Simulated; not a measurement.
# GaBiSe4: from a guess to a relaxed structure, part 2 of 3

Aim: relax a trial structure of GaBiSe4 and see where it ends.

DFT PBE, scalar-relativistic, plane waves, PAW.

## Step 3: Coarse relaxation

input.yaml: that of step 2 with these lines changed.

```diff
@@ -25 +25,6 @@
   eigenvalues: true
+relax:
+  adjacent_minimum: "off"
+  f_tol: 0.04
+  max_steps: 70
+  cell: { stress_tol: 0.4 }
```

Command:

```console
dft run input.yaml --threads 1 --pin off --max-ram 2560MiB --backend cpu --events-out ev --progress --plain --runs-dir out
```

Standard output:

```text
Warning: RAYON_NUM_THREADS=1 ignored (pool sized by the plan → 1); use --threads N
Engine: dft, x86_64-unknown-linux-gnu
[... 5 set-up lines as earlier in the session ...]
  parameter kappa = 0.804
  parameter beta = 0.06672455060314922
  exchange = pbe_x(kappa = kappa, mu = beta*pi^2/3)
  correlation = pbe_c(beta = beta)
Crystal: 6 atoms, lattice volume = 135.335 Å³
Basis set: ecut = 420 eV, 2623 PW (Γ), exchange–correlation on 64×64×90 points (8 copies of the dense FFT grid, shifted against one another)
Bands: 56, of which v1, the nominal top of the filled ones, is band 46 counted from 1 (45 counted from 0)
Symmetry: 8 space group operations
Space group: Cmmm (ITA 65), of the structure as read, at distance tolerance 5.1e-5 Å
k-points: 21 of 64
Non-local potential: Ga, projectors of the file, l = 0: 2, l = 1: 2, l = 2: 3, l = 3: 1
Non-local potential: Bi, projectors of the file, l = 0: 2, l = 1: 2, l = 2: 2, l = 3: 2
Non-local potential: Se, projectors of the file, l = 0: 2, l = 1: 2, l = 2: 3, l = 3: 1
PAW form: soft (Blöchl's): semilocal exchange-correlation on the pseudo side does not see the compensation charge
PAW one-centre angular grid: Ga, 590 points (default); XC on 64 Gauss nodes
PAW one-centre angular grid: Bi, 590 points (default); XC on 64 Gauss nodes
PAW one-centre angular grid: Se, 590 points (default); XC on 64 Gauss nodes
Initial density: superposition of atomic densities (neutral atoms: chi_scale 0, normalization atom), corrected by the library's trained network
Initial wavefunctions: pseudopotential atomic-orbital guess
Functional: x = pbe(κ = 0.804, μ = 0.2195149727645171), c = pbe(β = 0.06672455060314922)
SCF iter   1: F=—  HF=-38023.495298 eV  |F-HF|=—  |Δ(HF+E_count)|=         —  Δρ=1.15e-2  dr2=1.88e-1  ethr=1.77e-3  ⟨swp⟩=8.0  Hψ=5855  notcnv=0  defer=12
preconditioner: auto → LDOS  [metal: Δε(μ)=0.011 eV  Ē_g=15.816 eV  σ=0.100 eV  W_gap=0.06  n_scr=36 (ndim 8)  ℏωp=23.0 eV  f_vac=0.017  D(μ)=6.54/eV (n_scr^D=60)  β→1.0]
SCF iter   2: F=—  HF=-38023.472969 eV  |F-HF|=—  |Δ(HF+E_count)|=   2.23e-2  Δρ=3.84e-3  dr2=1.74e-2  ethr=2.04e-4  ⟨swp⟩=2.0  Hψ=2207  notcnv=0  defer=73
preconditioner: auto → Kerker (q_TF=auto, 2.558 Å⁻¹)  [metal: Δε(μ)=0.032 eV  Ē_g=12.000 eV  σ=0.100 eV  W_gap=0.18  n_scr=36 (ndim 8)  ℏωp=19.7 eV  f_vac=0.010  D(μ)=5.87/eV (n_scr^D=48)  β→0.5]
SCF iter   3: F=—  HF=-38023.471068 eV  |F-HF|=—  |Δ(HF+E_count)|=   1.90e-3  Δρ=1.50e-3  dr2=3.10e-3  ethr=1.90e-5  ⟨swp⟩=2.4  Hψ=2072  notcnv=0  defer=73
SCF iter   4: F=—  HF=-38023.471504 eV  |F-HF|=—  |Δ(HF+E_count)|=   4.36e-4  Δρ=6.18e-4  dr2=8.23e-4  ethr=3.37e-6  ⟨swp⟩=2.0  Hψ=1991  notcnv=0  defer=73
SCF iter   5: F=—  HF=-38023.471285 eV  |F-HF|=—  |Δ(HF+E_count)|=   2.19e-4  Δρ=2.97e-4  dr2=1.76e-4  ethr=8.94e-7  ⟨swp⟩=2.0  Hψ=1984  notcnv=0  defer=73
SCF iter   6: F=—  HF=-38023.471340 eV  |F-HF|=—  |Δ(HF+E_count)|=   5.51e-5  Δρ=1.40e-4  dr2=3.91e-5  ethr=1.91e-7  ⟨swp⟩=2.0  Hψ=1839  notcnv=0  defer=73
SCF iter   7: F=—  HF=-38023.471366 eV  |F-HF|=—  |Δ(HF+E_count)|=   2.62e-5  Δρ=5.23e-5  dr2=4.00e-6  ethr=4.25e-8  ⟨swp⟩=2.0  Hψ=2030  notcnv=0  defer=73
SCF iter   8: F=—  HF=-38023.471369 eV  |F-HF|=—  |Δ(HF+E_count)|=   2.58e-6  Δρ=2.29e-5  dr2=7.11e-7  ethr=4.35e-9  ⟨swp⟩=2.1  Hψ=2058  notcnv=0  defer=73
SCF iter   9: F=-38023.471370 eV  HF=-38023.471370 eV  |F-HF|=2.98e-8  |Δ(HF+E_count)|=   6.18e-7  Δρ=6.11e-6  dr2=5.45e-8  ethr=1.09e-10  ⟨swp⟩=11.5  Hψ=7304  notcnv=0
SCF 1 converged in 9 iterations: F = -38023.471370 eV  dr2 = 5.45e-8
relax step   1: F+E_penalty+E_count = -38023.47136968 eV  Δ(F+E_penalty+E_count) = +0.000e0 eV  max|allowed force component| = 6.240e1 eV/Å  Δτ_max = 0.0000 Å  P = +84.653 GPa  Ω = 135.335 Å³  (9 SCF iters, dr2 threshold 1.00e-7 eV, accepted)
Crystal: 6 atoms, lattice volume = 140.029 Å³
Basis set: ecut = 420 eV, 2739 PW (Γ), exchange–correlation on 64×64×90 points (8 copies of the dense FFT grid, shifted against one another)
Initial density: handed on by an earlier stage of this run
Initial wavefunctions: those handed on with the density
iter 1 solved again at ethr=1.48e-3 eV; its pass at ethr=3.10e-3 eV (dr2=1.37e0 eV) is discarded
SCF iter   1: F=—  HF=-38050.274220 eV  |F-HF|=—  |Δ(HF+E_count)|=         —  Δρ=3.35e-2  dr2=1.35e0  ethr=1.48e-3  ⟨swp⟩=1.1  Hψ=6769  notcnv=0
preconditioner: auto → Kerker (q_TF=auto, 2.544 Å⁻¹)  [metal: Δε(μ)=0.016 eV  Ē_g=12.408 eV  σ=0.100 eV  W_gap=0.09  n_scr=36 (ndim 8)  ℏωp=20.3 eV  f_vac=0.000  D(μ)=4.44/eV (n_scr^D=28)]
SCF iter   2: F=—  HF=-38050.298408 eV  |F-HF|=—  |Δ(HF+E_count)|=   2.42e-2  Δρ=1.91e-2  dr2=4.85e-1  ethr=1.47e-3  ⟨swp⟩=2.7  Hψ=2346  notcnv=0
SCF iter   3: F=—  HF=-38050.362109 eV  |F-HF|=—  |Δ(HF+E_count)|=   6.37e-2  Δρ=3.76e-3  dr2=2.79e-2  ethr=5.27e-4  ⟨swp⟩=3.0  Hψ=2010  notcnv=0  defer=38
SCF iter   4: F=—  HF=-38050.348382 eV  |F-HF|=—  |Δ(HF+E_count)|=   1.37e-2  Δρ=1.84e-3  dr2=7.48e-3  ethr=3.04e-5  ⟨swp⟩=2.0  Hψ=2202  notcnv=0  defer=39
SCF iter   5: F=—  HF=-38050.347864 eV  |F-HF|=—  |Δ(HF+E_count)|=   5.17e-4  Δρ=6.00e-4  dr2=1.46e-3  ethr=8.13e-6  ⟨swp⟩=2.0  Hψ=2043  notcnv=0  defer=39
SCF iter   6: F=—  HF=-38050.347648 eV  |F-HF|=—  |Δ(HF+E_count)|=   2.17e-4  Δρ=3.29e-4  dr2=3.86e-4  ethr=1.59e-6  ⟨swp⟩=2.0  Hψ=2022  notcnv=0  defer=39
SCF iter   7: F=—  HF=-38050.347516 eV  |F-HF|=—  |Δ(HF+E_count)|=   1.32e-4  Δρ=1.48e-4  dr2=2.83e-5  ethr=4.19e-7  ⟨swp⟩=2.0  Hψ=2065  notcnv=0  defer=39
SCF iter   8: F=—  HF=-38050.347510 eV  |F-HF|=—  |Δ(HF+E_count)|=   5.67e-6  Δρ=8.25e-5  dr2=1.27e-5  ethr=3.08e-8  ⟨swp⟩=2.4  Hψ=1456  notcnv=0  defer=39
SCF iter   9: F=—  HF=-38050.347507 eV  |F-HF|=—  |Δ(HF+E_count)|=   3.03e-6  Δρ=2.96e-5  dr2=2.62e-6  ethr=1.38e-8  ⟨swp⟩=2.2  Hψ=1964  notcnv=0  defer=39
SCF iter  10: F=-38050.347507 eV  HF=-38050.347507 eV  |F-HF|=1.19e-7  |Δ(HF+E_count)|=   9.47e-8  Δρ=8.40e-6  dr2=2.20e-7  ethr=6.52e-10  ⟨swp⟩=10.8  Hψ=5838  notcnv=0
SCF 2 converged in 10 iterations: F = -38050.347507 eV  dr2 = 2.20e-7
relax step   2: F+E_penalty+E_count = -38050.34750686 eV  Δ(F+E_penalty+E_count) = -2.688e1 eV  max|allowed force component| = 1.011e1 eV/Å  Δτ_max = 0.1965 Å  P = +23.105 GPa  Ω = 140.029 Å³  energy of the carried Pulay correction = -6.077e-3 eV  (10 SCF iters, dr2 threshold 6.00e-7 eV, accepted)
Crystal: 6 atoms, lattice volume = 147.704 Å³
Basis set: ecut = 420 eV, 2899 PW (Γ), exchange–correlation on 64×64×90 points (8 copies of the dense FFT grid, shifted against one another)
iter 1 solved again at ethr=6.21e-5 eV; its pass at ethr=3.10e-3 eV (dr2=5.71e-2 eV) is discarded
SCF iter   1: F=—  HF=-38052.802413 eV  |F-HF|=—  |Δ(HF+E_count)|=         —  Δρ=4.98e-3  dr2=5.77e-2  ethr=6.21e-5  ⟨swp⟩=2.1  Hψ=6988  notcnv=0
preconditioner: auto → Kerker (q_TF=auto, 2.521 Å⁻¹)  [metal: Δε(μ)=0.026 eV  Ē_g=12.054 eV  σ=0.100 eV  W_gap=0.15  n_scr=36 (ndim 8)  ℏωp=19.8 eV  f_vac=0.007  D(μ)=4.82/eV (n_scr^D=36)]
SCF iter   2: F=—  HF=-38052.794018 eV  |F-HF|=—  |Δ(HF+E_count)|=   8.40e-3  Δρ=2.96e-3  dr2=1.85e-2  ethr=6.21e-5  ⟨swp⟩=1.0  Hψ=1176  notcnv=0
SCF iter   3: F=—  HF=-38052.790399 eV  |F-HF|=—  |Δ(HF+E_count)|=   3.62e-3  Δρ=7.95e-4  dr2=1.95e-3  ethr=2.01e-5  ⟨swp⟩=2.0  Hψ=2089  notcnv=0
SCF iter   4: F=—  HF=-38052.789729 eV  |F-HF|=—  |Δ(HF+E_count)|=   6.70e-4  Δρ=4.19e-4  dr2=4.19e-4  ethr=2.11e-6  ⟨swp⟩=2.0  Hψ=2139  notcnv=0
SCF iter   5: F=—  HF=-38052.789731 eV  |F-HF|=—  |Δ(HF+E_count)|=   1.88e-6  Δρ=1.69e-4  dr2=8.29e-5  ethr=4.55e-7  ⟨swp⟩=2.1  Hψ=1675  notcnv=0
SCF iter   6: F=—  HF=-38052.789737 eV  |F-HF|=—  |Δ(HF+E_count)|=   5.78e-6  Δρ=9.72e-5  dr2=1.82e-5  ethr=9.02e-8  ⟨swp⟩=2.0  Hψ=2140  notcnv=0
SCF iter   7: F=—  HF=-38052.789733 eV  |F-HF|=—  |Δ(HF+E_count)|=   4.13e-6  Δρ=3.91e-5  dr2=2.52e-6  ethr=1.98e-8  ⟨swp⟩=2.0  Hψ=2143  notcnv=0
SCF iter   8: F=—  HF=-38052.789735 eV  |F-HF|=—  |Δ(HF+E_count)|=   1.83e-6  Δρ=1.43e-5  dr2=6.01e-7  ethr=6.52e-10  ⟨swp⟩=7.5  Hψ=6189  notcnv=0
SCF iter   9: F=-38052.789735 eV  HF=-38052.789735 eV  |F-HF|=1.46e-8  |Δ(HF+E_count)|=   8.34e-8  Δρ=6.54e-6  dr2=8.68e-8  ethr=6.52e-10  ⟨swp⟩=5.4  Hψ=4550  notcnv=0
SCF 3 converged in 9 iterations: F = -38052.789735 eV  dr2 = 8.68e-8
relax step   3: F+E_penalty+E_count = -38052.78973473 eV  Δ(F+E_penalty+E_count) = -2.442e0 eV  max|allowed force component| = 5.608e0 eV/Å  Δτ_max = 0.0104 Å  P = +12.551 GPa  Ω = 147.704 Å³  energy of the carried Pulay correction = -1.558e-2 eV  (9 SCF iters, dr2 threshold 6.00e-7 eV, accepted)
[... from here on, the SCF cycles and remarks between the steps are left out ...]
relax step   4: F+E_penalty+E_count = -38054.39910095 eV  Δ(F+E_penalty+E_count) = -1.609e0 eV  max|allowed force component| = 2.281e0 eV/Å  Δτ_max = 0.0239 Å  P = +5.396 GPa  Ω = 151.088 Å³  energy of the carried Pulay correction = -1.961e-2 eV  (8 SCF iters, dr2 threshold 6.00e-7 eV, accepted)
relax step   5: F+E_penalty+E_count = -38055.08320088 eV  Δ(F+E_penalty+E_count) = -6.841e-1 eV  max|allowed force component| = 6.671e-1 eV/Å  Δτ_max = 0.0128 Å  P = +1.909 GPa  Ω = 150.997 Å³  energy of the carried Pulay correction = -1.950e-2 eV  (8 SCF iters, dr2 threshold 6.00e-7 eV, accepted)
relax step   6: F+E_penalty+E_count = -38055.33715534 eV  Δ(F+E_penalty+E_count) = -2.540e-1 eV  max|allowed force component| = 7.099e-2 eV/Å  Δτ_max = 0.0055 Å  P = +0.610 GPa  Ω = 149.210 Å³  energy of the carried Pulay correction = -1.738e-2 eV  (8 SCF iters, dr2 threshold 6.00e-7 eV, accepted)
relax step   7: F+E_penalty+E_count = -38055.40669454 eV  Δ(F+E_penalty+E_count) = -6.954e-2 eV  max|allowed force component| = 3.150e-1 eV/Å  Δτ_max = 0.0168 Å  P = +0.090 GPa  Ω = 148.757 Å³  energy of the carried Pulay correction = -1.684e-2 eV  (8 SCF iters, dr2 threshold 6.00e-7 eV, accepted)
relax step   8: F+E_penalty+E_count = -38055.42805905 eV  Δ(F+E_penalty+E_count) = -2.136e-2 eV  max|allowed force component| = 1.071e-1 eV/Å  Δτ_max = 0.0479 Å  P = +0.814 GPa  Ω = 149.097 Å³  energy of the carried Pulay correction = -1.725e-2 eV  (8 SCF iters, dr2 threshold 6.00e-7 eV, accepted)
relax step   9: F+E_penalty+E_count = -38055.43958960 eV  Δ(F+E_penalty+E_count) = -1.153e-2 eV  max|allowed force component| = 4.086e-2 eV/Å  Δτ_max = 0.0040 Å  P = -0.328 GPa  Ω = 152.618 Å³  energy of the carried Pulay correction = -2.140e-2 eV  (6 SCF iters, dr2 threshold 6.00e-7 eV, accepted)
relax step  10: F+E_penalty+E_count = -38055.44303224 eV  Δ(F+E_penalty+E_count) = -3.443e-3 eV  max|allowed force component| = 7.074e-3 eV/Å  Δτ_max = 0.0030 Å  P = +0.074 GPa  Ω = 151.192 Å³  energy of the carried Pulay correction = -1.973e-2 eV  (6 SCF iters, dr2 threshold 6.00e-7 eV, accepted)
relax step  11: F+E_penalty+E_count = -38055.59815450 eV  Δ(F+E_penalty+E_count) = -1.551e-1 eV  max|allowed force component| = 2.396e-2 eV/Å  Δτ_max = 0.0000 Å  P = +1.290 GPa  Ω = 151.192 Å³  stress off target by 3.66e0 GPa  SCF on the basis re-selected at this cell (its energy is not comparable with the rows above)  (7 SCF iters)
relax step  12: F+E_penalty+E_count = -38055.66971876 eV  Δ(F+E_penalty+E_count) = -7.156e-2 eV  max|allowed force component| = 1.064e-1 eV/Å  Δτ_max = 0.0202 Å  P = +0.707 GPa  Ω = 154.530 Å³  energy of the carried Pulay correction = -4.214e-4 eV  (7 SCF iters, dr2 threshold 6.00e-7 eV, accepted)
relax step  13: F+E_penalty+E_count = -38055.72525939 eV  Δ(F+E_penalty+E_count) = -5.554e-2 eV  max|allowed force component| = 6.707e-2 eV/Å  Δτ_max = 0.0364 Å  P = +0.120 GPa  Ω = 160.837 Å³  energy of the carried Pulay correction = -1.249e-3 eV  (6 SCF iters, dr2 threshold 6.00e-7 eV, accepted)
relax step  14: F+E_penalty+E_count = -38055.73779170 eV  Δ(F+E_penalty+E_count) = -1.253e-2 eV  max|allowed force component| = 7.672e-2 eV/Å  Δτ_max = 0.0250 Å  P = +0.294 GPa  Ω = 163.863 Å³  energy of the carried Pulay correction = -1.667e-3 eV  (6 SCF iters, dr2 threshold 6.00e-7 eV, accepted)
relax step  15: F+E_penalty+E_count = -38055.73851687 eV  Δ(F+E_penalty+E_count) = -7.252e-4 eV  max|allowed force component| = 1.599e-1 eV/Å  Δτ_max = 0.0082 Å  P = -0.277 GPa  Ω = 166.769 Å³  energy of the carried Pulay correction = -2.075e-3 eV  (6 SCF iters, dr2 threshold 6.00e-7 eV, accepted)
relax step  16: F+E_penalty+E_count = -38055.74063202 eV  Δ(F+E_penalty+E_count) = -2.115e-3 eV  max|allowed force component| = 2.160e-3 eV/Å  Δτ_max = 0.0061 Å  P = +0.018 GPa  Ω = 166.624 Å³  energy of the carried Pulay correction = -2.055e-3 eV  (4 SCF iters, dr2 threshold 6.00e-7 eV, accepted)
iter 1 solved again at ethr=1.99e-7 eV; its pass at ethr=3.10e-3 eV (dr2=1.83e-4 eV) is discarded
SCF iter   1: F=—  HF=-38055.702054 eV  |F-HF|=—  |Δ(HF+E_count)|=         —  Δρ=1.28e-3  dr2=1.01e-4  ethr=1.99e-7  ⟨swp⟩=3.0  Hψ=7400  notcnv=0
preconditioner: auto → LDOS  [metal: Δε(μ)=0.039 eV  Ē_g=11.330 eV  σ=0.100 eV  W_gap=0.21  n_scr=38 (ndim 8)  ℏωp=18.6 eV  f_vac=0.044  D(μ)=3.01/eV (n_scr^D=20)  β→1.0]
SCF iter   2: F=—  HF=-38055.743199 eV  |F-HF|=—  |Δ(HF+E_count)|=   4.11e-2  Δρ=1.17e-4  dr2=7.61e-5  ethr=1.09e-7  ⟨swp⟩=3.0  Hψ=1689  notcnv=0
SCF iter   3: F=—  HF=-38055.743007 eV  |F-HF|=—  |Δ(HF+E_count)|=   1.92e-4  Δρ=9.15e-5  dr2=5.77e-6  ethr=8.28e-8  ⟨swp⟩=2.0  Hψ=1604  notcnv=0
SCF iter   4: F=—  HF=-38055.743130 eV  |F-HF|=—  |Δ(HF+E_count)|=   1.23e-4  Δρ=2.95e-5  dr2=1.32e-6  ethr=6.27e-9  ⟨swp⟩=2.1  Hψ=2111  notcnv=0
SCF iter   5: F=—  HF=-38055.743141 eV  |F-HF|=—  |Δ(HF+E_count)|=   1.10e-5  Δρ=1.29e-5  dr2=5.53e-7  ethr=1.44e-9  ⟨swp⟩=2.0  Hψ=1600  notcnv=0
SCF iter   6: F=—  HF=-38055.743141 eV  |F-HF|=—  |Δ(HF+E_count)|=   6.27e-7  Δρ=2.43e-6  dr2=1.10e-8  ethr=6.01e-10  ⟨swp⟩=2.0  Hψ=1604  notcnv=0
SCF iter   7: F=-38055.743141 eV  HF=-38055.743141 eV  |F-HF|=1.59e-9  |Δ(HF+E_count)|=   5.86e-8  Δρ=5.06e-7  dr2=5.31e-10  ethr=4.17e-12  ⟨swp⟩=5.4  Hψ=4431  notcnv=0
SCF 17 converged in 7 iterations: F = -38055.743141 eV  dr2 = 5.31e-10
relax step  17: F+E_penalty+E_count = -38055.74314146 eV  Δ(F+E_penalty+E_count) = -2.509e-3 eV  max|allowed force component| = 2.247e-3 eV/Å  Δτ_max = 0.0000 Å  P = +0.030 GPa  Ω = 166.624 Å³  stress off target by 4.90e-2 GPa  SCF on the basis re-selected at this cell (its energy is not comparable with the rows above)  (7 SCF iters)
basis re-selected at this cell: Δ(F+E_penalty+E_count) = -2.509e-3 eV, ΔP = +0.012 GPa vs the last step (what re-selecting the basis moved, of the pressure what is left beyond the Pulay correction that the steps carried, after the strain that the cell walked since its last selection, with what the two solves' SCF thresholds leave and, on support functions, any second-order correction that the steps lacked; it is no measure of the basis error at this ecutwfc). This SCF's stress stands 4.90e-2 GPa from its target on what of the cell is left free (relax.cell.stress_tol is 4.00e-1 GPa) and its largest allowed force component is 2.25e-3 eV/Å (relax.f_tol is 4.00e-2 eV/Å): within both
SCF converged after 7 iterations
Free energy (F): -38055.743141 eV
Harris-Foulkes:  -38055.743141 eV  (|F-HF|=1.59e-9)
Internal energy: -38055.728128 eV  (E = F + TS)
E sigma→0 (E₀):  -38055.735635 eV
Entropy (-TS):   -0.015013 eV (-2.502 meV/atom)
Fermi energy:    7.619646 eV
--- Per-component energies (eV) ---
  E_band       = -1780.027850
  E_kinetic    = 883.255270
  E_local      = -13924.542613  (includes V_loc(G=0)·N_el)
  E_nonlocal   = -1397.346018
  E_hartree    = 6532.739563
  E_xc         = -635.212630
  E_vxc        = -591.399203  (∫ρ·V_xc dr)
  E_paw        = -20292.920856  (= ΣΔE_a)
  E_vpaw       = 184.527435  (= ΣTr[D̂ρ^β])
  E_aug_tail   = -0.002899  (compensation charges beyond the density's cutoff)
  E_ewald      = -9221.697945
  E_smearing   = -0.015013  (= −TS)
  E_closure    = -0.000000  (closes the sum)
  Σ components = -38055.743141   (vs F -38055.743141, Δ=0.00e0)
--- Forces (eV/Å), atoms counted from 1 ---
  atom   1  Ga     0.00000000     0.00000000     0.00000000
  atom   2  Bi    -0.00000000     0.00000000     0.00000000
  atom   3  Se     0.00000000     0.00224704     0.00000000
  atom   4  Se     0.00000000    -0.00065385     0.00000000
  atom   5  Se     0.00000000     0.00065385     0.00000000
  atom   6  Se     0.00000000    -0.00224704     0.00000000
  max |Σ_I F_I| component: 4.34e-19 eV/Å
--- Stress (GPa, compression-positive) ---
        0.022284       0.000000       0.000000
        0.000000       0.049025       0.000000
        0.000000       0.000000       0.019574
  P = ⅓ Tr σ = 0.0303 GPa (0.303 kbar)
--- Band table (eV; the first three rows and the last of 21) ---
  k-point 0: bands = ["-40.4544", "-40.4218", "-40.3879", "-40.3875", "-40.3676", "-40.3575", "-40.3565", "-40.3375", "-40.3355", "-40.3152", "-40.3039", "-40.2843", "-40.1641", "-40.1622", "-40.1617", "-40.1587", "-40.1361", "-40.1342", "-40.1335", "-40.1305", "-15.8808", "-15.8561", "-15.8238", "-15.8184", "-15.8181", "-7.4131", "-6.7977", "-6.5909", "-6.5778", "-6.5770", "-6.5580", "-6.1332", "-3.8291", "-3.6580", "-2.4032", "2.0747", "2.3935", "2.5623", "3.5533", "4.0195", "4.6529", "4.7360", "5.2386", "6.3546", "6.6997", "6.9215", "6.9418", "8.6734", "10.4448", "10.7477", "11.6336", "11.8421", "12.1514", "12.8280", "13.4878", "14.2055"]
  k-point 1: bands = ["-40.4544", "-40.4218", "-40.3879", "-40.3875", "-40.3676", "-40.3575", "-40.3565", "-40.3375", "-40.3355", "-40.3152", "-40.3039", "-40.2843", "-40.1641", "-40.1622", "-40.1617", "-40.1587", "-40.1361", "-40.1342", "-40.1334", "-40.1305", "-15.8790", "-15.8562", "-15.8233", "-15.8188", "-15.8181", "-7.2658", "-6.8002", "-6.5914", "-6.5816", "-6.5770", "-6.5614", "-6.2672", "-3.7863", "-3.6605", "-2.7401", "2.3030", "2.5589", "2.7036", "3.4513", "3.8319", "4.4208", "5.2498", "5.4124", "6.1368", "6.3507", "6.6110", "8.2723", "9.3165", "9.8018", "10.6563", "11.3944", "11.7627", "11.9974", "12.7507", "14.0141", "14.1713"]
  k-point 2: bands = ["-40.4544", "-40.4218", "-40.3879", "-40.3875", "-40.3676", "-40.3575", "-40.3565", "-40.3375", "-40.3355", "-40.3152", "-40.3039", "-40.2843", "-40.1641", "-40.1622", "-40.1617", "-40.1587", "-40.1361", "-40.1342", "-40.1334", "-40.1305", "-15.8772", "-15.8563", "-15.8228", "-15.8193", "-15.8181", "-6.9810", "-6.8921", "-6.5919", "-6.5854", "-6.5814", "-6.5769", "-6.4366", "-3.7264", "-3.6799", "-3.0097", "2.1009", "2.7889", "2.9391", "3.0825", "4.0524", "4.7696", "5.4860", "5.7513", "6.0274", "6.1467", "6.6265", "8.6291", "9.1339", "9.7717", "10.8275", "10.9260", "11.3412", "12.4204", "12.8971", "13.6979", "14.0927"]
  k-point 20: bands = ["-40.4545", "-40.4218", "-40.3881", "-40.3875", "-40.3674", "-40.3575", "-40.3565", "-40.3375", "-40.3355", "-40.3152", "-40.3041", "-40.2841", "-40.1642", "-40.1622", "-40.1616", "-40.1588", "-40.1361", "-40.1342", "-40.1334", "-40.1305", "-15.8772", "-15.8563", "-15.8228", "-15.8194", "-15.8178", "-6.8396", "-6.8219", "-6.5920", "-6.5868", "-6.5831", "-6.5764", "-6.3704", "-4.0659", "-3.9812", "-3.1483", "1.9115", "2.4800", "3.6554", "3.9321", "4.0838", "4.8744", "5.6137", "5.8853", "6.7499", "6.8851", "7.1449", "8.3692", "8.8195", "9.0172", "9.6952", "10.6155", "10.8099", "11.8754", "12.3894", "13.9461", "14.0518"]
--- Relaxed structure (15 steps of the walk, 15 accepted, 2 SCFs on fresh bases) ---
  F+E_penalty+E_count = -38055.74314146 eV   max|allowed force component| = 2.247e-3 eV/Å   (the final SCF, on the basis selected at the relaxed cell)
  cell:  # Å, volume = 166.6241 Å³
    - [2.8441870265490956, -5.163778438839576, 0.0]
    - [2.8441870265490956, 5.163778438839576, 0.0]
    - [0.0, 0.0, 5.672597781610676]
  atoms:
    - { symbol: Ga, position: [0.5, 0.5, 0.49999999999999994] }
    - { symbol: Bi, position: [6.887208702875635e-19, -6.887208702875637e-19, 0.0] }
    - { symbol: Se, position: [0.6169819940014126, 0.38301800599858743, 0.0] }
    - { symbol: Se, position: [0.11727700893084786, 0.8827229910691521, 0.49999999999999994] }
    - { symbol: Se, position: [0.8827229910691521, 0.11727700893084786, 0.49999999999999994] }
    - { symbol: Se, position: [0.38301800599858743, 0.6169819940014126, 0.0] }
```

Wall time 5.4 min (1 thread of AMD EPYC (Zen 3), shared host); peak memory 0.55 GiB.

Step by step:

| step | energy from step 1 (eV/cell) | largest force component (eV/Å) | pressure (GPa) | volume (Å³) |
| --- | --- | --- | --- | --- |
| 1 | 0.0000 | 62.4016 | 84.65 | 135.33 |
| 2 | -26.8761 | 10.1133 | 23.11 | 140.03 |
| 3 | -29.3184 | 5.6079 | 12.55 | 147.70 |
| 4 | -30.9277 | 2.2808 | 5.40 | 151.09 |
| 5 | -31.6118 | 0.6671 | 1.91 | 151.00 |
| 6 | -31.8658 | 0.0710 | 0.61 | 149.21 |
| 7 | -31.9353 | 0.3150 | 0.09 | 148.76 |
| 8 | -31.9567 | 0.1071 | 0.81 | 149.10 |
| 9 | -31.9682 | 0.0409 | -0.33 | 152.62 |
| 10 | -31.9717 | 0.0071 | 0.07 | 151.19 |
| 11 | -32.1268 | 0.0240 | 1.29 | 151.19 |
| 12 | -32.1983 | 0.1064 | 0.71 | 154.53 |
| 13 | -32.2539 | 0.0671 | 0.12 | 160.84 |
| 14 | -32.2664 | 0.0767 | 0.29 | 163.86 |
| 15 | -32.2671 | 0.1599 | -0.28 | 166.77 |
| 16 | -32.2693 | 0.0022 | 0.02 | 166.62 |
| 17 | -32.2718 | 0.0022 | 0.03 | 166.62 |

Step 1 is the start. Steps 11, 17 each repeat the geometry before them on a plane-wave basis chosen anew, so the energy can jump there without any move.

Lengths and angles in the start's conventional setting:

|  | before | after | change |
| --- | --- | --- | --- |
| a (Å) | 6.088 | 5.688 | -6.6 % |
| b (Å) | 7.291 | 10.328 | +41.7 % |
| c (Å) | 6.098 | 5.673 | -7.0 % |
| volume (Å³/atom) | 22.56 | 27.77 | +23.1 % |
| shortest distance (Å) | 1.528 | 2.416 | +58.2 % |
| space group (0.01 Å) | Cmmm | Cmmm | same |

The end holds layers, chains or molecules that no bond joins, and this functional has no dispersion term, so the space between them comes out too large.

The run keeps the 8 symmetry operations of the start, so it could not have lowered the symmetry.

[end of part 2 of 3]
